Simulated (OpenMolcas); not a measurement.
# C2H6AgN4 (trans-Ag(NH3)2(CN)2): a chain of runs

Aim: a series of 8 runs (ROHF/ANO-R0, CASSCF(9,5)/ANO-R1, CASPT2[IPEA 0](9,5)/ANO-R1, PC-NEVPT2(9,5)/ANO-R1, MC-PDFT[tOreLYP](9,5)/ANO-R1, SC-NEVPT2(9,5)/ANO-R1) of C2H6AgN4 (trans-Ag(NH3)2(CN)2). 

The results are computed with OpenMolcas 26.06.

1 further run of the same task is left out (set aside as unsound or not needed).

**1. The system as given**

The species is C2H6AgN4 (13 atoms), meant as a doublet with charge 0. As SMILES, `N#[C][Ag](<-[NH3])(<-[NH3])[C]#N`. Geometry: a GFN2-xTB relaxation, a rough one for these elements and not checked as a minimum.

Bond lengths: Ag1–N2 2.556 Å, Ag1–C6 2.060 Å, C6–N7 1.152 Å, Ag1–N8 2.556 Å, Ag1–C12 2.060 Å, C12–N13 1.152 Å, N2–H3 1.015 Å, N2–H4 1.015 Å, N2–H5 1.015 Å, N8–H9 1.015 Å, N8–H10 1.015 Å, N8–H11 1.015 Å. Some angles: N2–Ag1–C6 90.3°, N2–Ag1–N8 176.7°, N2–Ag1–C12 90.1°, C6–Ag1–N8 89.9°, C6–Ag1–C12 179.6°, N8–Ag1–C12 89.7°, Ag1–C6–N7 179.3°, Ag1–C12–N13 179.2°, Ag1–N2–H3 111.4°, Ag1–N2–H4 110.6°.

**2. The energy at ROHF/ANO-R0 (sfX2C) (run 1)**

File input.xyz:

```xyz
13

Ag     0.004690     0.003440     0.049530
N      2.559110    -0.010550    -0.025040
H      2.947450     0.790460     0.461990
H      2.888630     0.024750    -0.984220
H      2.934700    -0.852640     0.398530
C      0.005390     2.063140     0.049700
N     -0.007560     3.214990     0.042810
N     -2.550060     0.007360    -0.024900
H     -2.929810     0.048420     0.915430
H     -2.908560    -0.834090    -0.464370
H     -2.907020     0.809180    -0.534170
C     -0.008510    -2.056340     0.059210
N     -0.028450    -3.208110     0.055490
```

File step1.inp:

```
&GATEWAY
 Coord
 input.xyz
 Basis
 ANO-R0
 Group
 NoSym

&SEWARD

&SCF
 UHF
 Spin
 2
 PrOrbitals
 1

&RASSCF
 FileOrb
 $Project.UnaOrb
 Spin
 2
 Nactel
 1 0 0
 Inactive
 46
 Ras2
 1
 OutOrbitals
 Canonical
 OrbListing
 Few
```

Command:

```sh
export MOLCAS_MEM=1860
pymolcas step1.inp > step1.log
```

Output:

```text
--- Start Module: gateway ---
[...]
--- Stop Module: gateway /rc=_RC_ALL_IS_WELL_ ---
[...]
      Basis functions           60
[...]
--- Start Module: scf ---
[...]
       Convergence after  21 Iterations
[...]
::    Total SCF energy                              -5609.0928165859
[...]
      Total spin, S                                     0.5265816147
[...]
--- Stop Module: scf /rc=_RC_ALL_IS_WELL_ ---
[...]
--- Start Module: rasscf ---
[...]
      Number of active orbitals                  1
[...]
      Spin quantum number                      0.5
[...]
      Active orbitals                            1
[...]
      Number of CSFs                             1
[...]
      Number of root(s) required                 1
[...]
      Convergence after  9 iterations
[...]
      printout of CI-coefficients larger than  0.05 for root  1
      energy=   -5609.091271
      conf/sym  1     Coeff  Weight
             1  u   1.00000 1.00000
      Natural orbitals and occupation numbers for root  1
      sym 1:   1.000000
      ************************************************************************************************************************
      *                                                    Final results                                                     *
[...]
::    RASSCF root number  1 Total energy:  -5609.09127058
[...]
      Total electronic charge=   93.000000
      Total            charge=   -0.000000
[...]
      Dipole Moment (debye):
      Origin of the operator (angstrom)=    0.0006    0.0025    0.0366
                   X=  6.2052E-02               Y= -2.4873E-02               Z= -1.9002E-01           Total=  2.0143E-01
      Quadrupole Moment (debye*angstrom):
[...]
--- Stop Module: rasscf /rc=_RC_ALL_IS_WELL_ ---
[...]
```

Wall time 14 s (1 thread of Arm Neoverse V1, shared host); peak memory 0.41 GiB.

**3. The vertical excitations at CASSCF(9,5)/ANO-R1 (sfX2C, RICD fitting, 5 states averaged) (run 2)**

input.xyz is that of step 2.

File step2.inp:

```
* C2H6AgN4 CASSCF
>>> EXPORT MOLCAS_PRINT=2

&gateway
  coord = input.xyz
  basis = ANO-R0
  group = NoSym

&seward

&rasscf
  fileorb = $CurrDir/step1.RasOrb
  alter = 4
  1 30 43
  1 34 44
  1 36 45
  1 37 46
  spin = 2
  nactel = 9 0 0
  inactive = 42
  ras2 = 5
  ciroot = 5 5 1
  orblisting = Nothing
>>> COPY $Project.RunFile RUNFIL1
>>> COPY $Project.RasOrb INPORB

&gateway
  coord = input.xyz
  basis = ANO-R1
  group = NoSym
  ricd

&seward
>>> COPY $Project.RunFile RUNFIL2

&expbas

&rasscf
  fileorb = $Project.ExpOrb
  spin = 2
  nactel = 9 0 0
  inactive = 42
  ras2 = 5
  ciroot = 5 5 1
  orblisting = Few
  orbappear = Compact
```

Command:

```sh
export MOLCAS_MEM=1860
pymolcas step2.inp > step2.log
```

Output:

```text
--- Start Module: gateway ---
[...]
      Basis functions           60
[...]
      Number of active orbitals                  5
[...]
      Spin quantum number                      0.5
[...]
      Active orbitals                            5
[...]
      Number of CSFs                             5
[...]
      Number of root(s) required                 5
[...]
      Convergence after 82 iterations
[...]
      Natural orbitals and occupation numbers for root  1
      sym 1:   2.000000   2.000000   2.000000   2.000000   1.000000
      Natural orbitals and occupation numbers for root  2
      sym 1:   2.000000   1.000000   2.000000   2.000000   2.000000
      Natural orbitals and occupation numbers for root  3
      sym 1:   1.000000   2.000000   2.000000   2.000000   2.000000
[...]
::    RASSCF root number  1 Total energy:  -5609.08978740
::    RASSCF root number  2 Total energy:  -5608.99158433
[...]
      Basis functions          154
[...]
--- Start Module: expbas ---
[...]
      Convergence after 40 iterations
[...]
      Natural orbitals and occupation numbers for root  2
      sym 1:   2.000000   2.000000   1.000000   2.000000   2.000000
      Natural orbitals and occupation numbers for root  3
      sym 1:   1.000000   2.000000   2.000000   2.000000   2.000000
      Natural orbitals and occupation numbers for root  4
      sym 1:   2.000000   1.000000   2.000000   2.000000   2.000000
      Natural orbitals and occupation numbers for root  5
      sym 1:   2.000000   2.000000   1.000000   2.000000   2.000000
[...]
::    RASSCF root number  2 Total energy:  -5610.00681540
::    RASSCF root number  3 Total energy:  -5610.00302253
::    RASSCF root number  4 Total energy:  -5609.99936600
::    RASSCF root number  5 Total energy:  -5609.99681303
[...]
      Total electronic charge=   93.000000
      Total            charge=   -0.000000
[...]
```

Run time: 95 s. Hardware: 1 thread of Arm Neoverse V1, shared host; peak memory 0.41 GiB.

The roots found:

| excited state | energy (eV) |
| --- | --- |
| 1 | 2.248 |
| 2 | 2.351 |
| 3 | 2.450 |
| 4 | 2.520 |

**4. A calculation of the kind “magnetism” at CASSCF(9,5)/ANO-R1 (sfX2C, RICD fitting, multiplet size 2, 5 states averaged) (run 3)**

input.xyz is that of step 3.

File step3.input:

```
* C2H6AgN4 CASSCF
>>> EXPORT MOLCAS_PRINT=2

&gateway
  coord = input.xyz
  basis = ANO-R1
  group = NoSym
  ricd
  amfi
  angmom = 0.0 0.0 0.0

&seward

&rasscf
  fileorb = $CurrDir/step2.RasOrb
  spin = 2
  nactel = 9 0 0
  inactive = 42
  ras2 = 5
  ciroot = 5 5 1
  orblisting = Few
  orbappear = Compact
>>> COPY $Project.JobIph JOB001

&rassi
  nrofjobiphs = 1 all
  spinorbit
  mees
  eprg = 1.0
  properties = 3
  'ANGMOM' 1
  'ANGMOM' 2
  'ANGMOM' 3

&single_aniso
  mltp = 1
  2
  tint = 0 300 7
```

Command:

```sh
export MOLCAS_MEM=1860
pymolcas step3.input > step3.log
```

Output:

```text
--- Start Module: gateway ---
[...]
--- Stop Module: gateway /rc=_RC_ALL_IS_WELL_ ---
[...]
      Basis functions          154
[...]
      Number of active orbitals                  5
[...]
      Spin quantum number                      0.5
[...]
      Active orbitals                            5
[...]
      Number of CSFs                             5
[...]
      Number of root(s) required                 5
[...]
      Convergence after  4 iterations
[...]
      Natural orbitals and occupation numbers for root  1
      sym 1:   1.000000   2.000000   2.000000   2.000000   2.000000
      Natural orbitals and occupation numbers for root  2
      sym 1:   2.000000   2.000000   2.000000   2.000000   1.000000
      Natural orbitals and occupation numbers for root  3
      sym 1:   1.000000   2.000000   2.000000   2.000000   2.000000
      Natural orbitals and occupation numbers for root  4
      sym 1:   2.000000   1.000000   2.000000   2.000000   2.000000
      Natural orbitals and occupation numbers for root  5
      sym 1:   2.000000   2.000000   1.000000   2.000000   2.000000
      ************************************************************************************************************************
      *                                                    Final results                                                     *
[...]
::    RASSCF root number  1 Total energy:  -5610.08942005
::    RASSCF root number  2 Total energy:  -5610.00681543
[...]
      Total electronic charge=   93.000000
      Total            charge=   -0.000000
[...]
--- Start Module: rassi ---
[...]
::    SO-RASSI State    7     Total energy:   -5609.99793053257690
::    SO-RASSI State    8     Total energy:   -5609.99793053257690
::    SO-RASSI State    9     Total energy:   -5609.98791848621750
::    SO-RASSI State   10     Total energy:   -5609.98791848621750
[...]
```

It took 33 s on 1 thread of Arm Neoverse V1, shared host; peak memory 0.28 GiB.

The roots found:

| excited state | energy (eV) | strength | label |
| --- | --- | --- | --- |
| 1 | 2.248 | 0.0000 | doublet |
| 2 | 2.351 | 0.0000 | doublet |
| 3 | 2.450 | 0.0000 | doublet |
| 4 | 2.520 | 0.0000 | doublet |

Runs 4 to 7 aren't shown in full; the table further down has their settings and results.

**5. A single-point energy at SC-NEVPT2(9,5)/ANO-R1 (sfX2C, RICD fitting, pt2 variant SC-NEVPT2) (run 8)**

input.xyz is that of step 4.

File step8.inp:

```
&GATEWAY
  Coord=input.xyz
  Basis=ANO-R1
  Group=NoSym
  RICD

&SEWARD

&RASSCF
  FileOrb=$CurrDir/step2.RasOrb
  Spin=2
  Nactel=9 0 0
  Inactive=42
  Ras2=5
  OrbListing=Few
  OrbAppear=Compact

&CASPT2
  SC-NEVPT2
```

Command:

```sh
export MOLCAS_MEM=1860
pymolcas step8.inp > step8.log
```

Output:

```text
--- Start Module: gateway ---
[...]
--- Stop Module: gateway /rc=_RC_ALL_IS_WELL_ ---
[...]
      Basis functions          154
[...]
--- Start Module: rasscf ---
[...]
      Number of active orbitals                  5
[...]
      Spin quantum number                      0.5
[...]
      Active orbitals                            5
[...]
      Number of CSFs                             5
[...]
      Number of root(s) required                 1
[...]
      Convergence after 12 iterations
[...]
      printout of CI-coefficients larger than  0.05 for root  1
      energy=   -5610.093640
      conf/sym  11111     Coeff  Weight
             1  2222u   1.00000 1.00000
      Natural orbitals and occupation numbers for root  1
      sym 1:   2.000000   2.000000   2.000000   2.000000   1.000000
      ************************************************************************************************************************
      *                                                    Final results                                                     *
[...]
::    RASSCF root number  1 Total energy:  -5610.09363986
[...]
      Total electronic charge=   93.000000
      Total            charge=   -0.000000
[...]
      Dipole Moment (debye):
      Origin of the operator (angstrom)=    0.0006    0.0025    0.0366
                   X=  8.6533E-02               Y= -1.5343E-02               Z= -2.0182E-01           Total=  2.2013E-01
      Quadrupole Moment (debye*angstrom):
[...]
--- Stop Module: rasscf /rc=_RC_ALL_IS_WELL_ ---
[...]
--- Start Module: caspt2 ---
[...]
      E2 (Variational):          -1.3669972930
[...]
      E2 (Variational):          -1.3669336037
      Total energy:           -5611.4605734661
[...]
      Reference weight:           0.69704
[...]
::    SC-NEVPT2 Root  1     Total energy:  -5611.46057347
[...]
--- Stop Module: caspt2 /rc=_RC_ALL_IS_WELL_ ---
[...]
```

Wall time 43 s (1 thread of Arm Neoverse V1, shared host); peak memory 0.28 GiB.

**6. The series**

```csv
run,level,integral approximation,task,energy (Eh),dipole moment (D) of the reference,wall time
1,ROHF/ANO-R0 (sfX2C),none,energy,-5609.091271,0.20,14 s
2,"CASSCF(9,5)/ANO-R1 (sfX2C, RICD fitting, 5 states averaged)",RICD,excited,-5610.089420,0.21,95 s
3,"CASSCF(9,5)/ANO-R1 (sfX2C, RICD fitting, multiplet size 2, 5 states averaged)",RICD,magnetism,-5610.089420,–,33 s
4,"CASPT2[IPEA 0](9,5)/ANO-R1 (sfX2C, RICD fitting, ipea shift 0 Eh, multiplet size 2, pt2 variant MS, 5 states averaged)",RICD,magnetism,-5611.490764,–,77 s
5,"PC-NEVPT2(9,5)/ANO-R1 (sfX2C, RICD fitting, pt2 variant QD-PC-NEVPT2, 5 states averaged)",RICD,excited,-5611.456910,0.21,56 s
6,"MC-PDFT[tOreLYP](9,5)/ANO-R1 (sfX2C, RICD fitting, 5 states averaged)",RICD,excited,-5615.846351,0.21,55 s
7,"CASPT2[IPEA 0](9,5)/ANO-R1 (sfX2C, RICD fitting, ipea shift 0 Eh, pt2 variant SS)",RICD,energy,-5611.494837,0.22,47 s
8,"SC-NEVPT2(9,5)/ANO-R1 (sfX2C, RICD fitting, pt2 variant SC-NEVPT2)",RICD,energy,-5611.460573,0.22,43 s
```

**7. Results**

| quantity | value |
| --- | --- |
| run 8, SC-NEVPT2(9,5)/ANO-R1: total energy | -5611.46057 Eh |
| run 8, SC-NEVPT2(9,5)/ANO-R1: dipole moment (CASSCF density) | 0.22 D |

In words: In run 1 the basis is minimal, so the values are rough. All runs together took 7 min, the longest 95 s.
